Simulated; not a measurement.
# MnSb (P6_3/mmc): magnetic orders compared

An exercise on one series of results from a longer session: the logs are not shown, and one member is left open.

Method: DFT PBE, scalar-relativistic, plane waves, PAW.

### The structure to begin with

Symmetry: P6_3/mmc, No. 194, hexagonal system. The conventional cell has a = 4.098 Å, b = 4.098 Å, c = 5.597 Å, α = 90.00°, β = 90.00°, γ = 120.00°. Mn (site symmetry -3m) is surrounded by 6 Sb at 2.75 Å and 2 Mn at 2.80 Å. Sb (site symmetry -6m2) has 6 Mn at 2.75 Å as nearest neighbours.

Coordinates:

```xyz
4
Lattice="4.0976 0.0000 0.0000 -2.0488 3.5487 0.0000 0.0000 0.0000 5.5971" Properties=species:S:1:pos:R:3 pbc="T T T"
Mn    0.0000    0.0000    0.0000
Mn    0.0000    0.0000    2.7985
Sb    0.0000    2.3658    1.3993
Sb    2.0488    1.1829    4.1978
```

An earlier run at PBE left this cell at 20.347 Å³/atom and 0.00 GPa (12×12×8 mesh).

The first run:

Input file input.yaml:

```yaml
crystal:
  lattice:
    - [4.0976405408, 0.0, 0.0]
    - [-2.0488202704, 3.548660804, 0.0]
    - [0.0, 0.0, 5.5970836861]
  atoms:
    - { symbol: Mn, position: [0.0, 0.0, 0.0], spin: 3.5 }
    - { symbol: Mn, position: [0.0, 0.0, 0.5], spin: -3.5 }
    - { symbol: Sb, position: [0.3333333333, 0.6666666667, 0.25] }
    - { symbol: Sb, position: [0.6666666667, 0.3333333333, 0.75] }
basis:
  ecutwfc: 420
  ecutrho_ratio: 4
kpoints:
  mp_grid: { grid: [12, 12, 8] }
hamiltonian:
  xc: pbe
scf:
  occupations: { method: gaussian, width: 0.05 }
  lower_state_search: "off"
output:
  forces: true
  stress: true
  eigenvalues: true
  populations: true
magnetization:
  spin_polarized: true
```

Started as:

```sh
$ dft run input.yaml --threads 4 --pin off --max-ram 10240MiB --backend cpu --events-out ev --progress --plain --runs-dir out
```

Steps of the session up to this table: Antiferromagnetic, in the cell as typed; Ferromagnetic, larger cell; Antiferromagnetic, propagation vector (0, 0, 1/2); Antiferromagnetic, propagation vector (0, 1/2, 0); Antiferromagnetic, propagation vector (0, 1/2, 1/2); No spin polarisation.

One of the session's tables, all rows but one given; the rest of the session is left out.

| order | above the lowest (meV/atom) | largest moment (μB) | pressure (GPa) |
| --- | --- | --- | --- |
| ferromagnetic | ? | ? | ? |
| antiferromagnetic, in the cell as typed | 56.1 | 3.17 | -0.5 |
| antiferromagnetic, propagation vector (0, 0, 1/2) | 15.7 | 3.09 | -2.0 |
| antiferromagnetic, propagation vector (0, 1/2, 0) (1) | 55.2 | 3.21 | 0.8 |
| antiferromagnetic, propagation vector (0, 1/2, 0) (2) | 33.1 | 3.05 | -2.1 |
| antiferromagnetic, propagation vector (0, 1/2, 1/2) | 53.5 | 3.09 | -1.0 |
| no spin polarisation | 396.2 | 0.00 | -13.4 |

Estimate the missing values for ferromagnetic.

The run gave: above the lowest (meV/atom): 0.0; largest moment (μB): 3.26; pressure (GPa): 0.0. In the column «above the lowest (meV/atom)» it is the lowest.

The first row is the run of the earlier session that started with parallel moments (-5191.6730 eV/atom). A larger cell is measured against the parallel state in that same cell where that was run, so that mesh errors cancel.

Caveats from the session: Only these orders were tried, at zero temperature; the one found in experiment may not be among them. Spin–orbit coupling is left out, though the cell holds Sb; it can open a gap where p bands cross.

Wall-clock times, where recorded: PBE single point (9 runs, 4 to 8 atoms), 5.9 s to 2.9 min each; PBE cell relaxation (4 atoms), 1.7 min. They ran on 4 threads of Intel Xeon at 2.7 GHz. The times give a sense of scale, and aren't a controlled comparison. The hosts were shared, and the program was a development build.
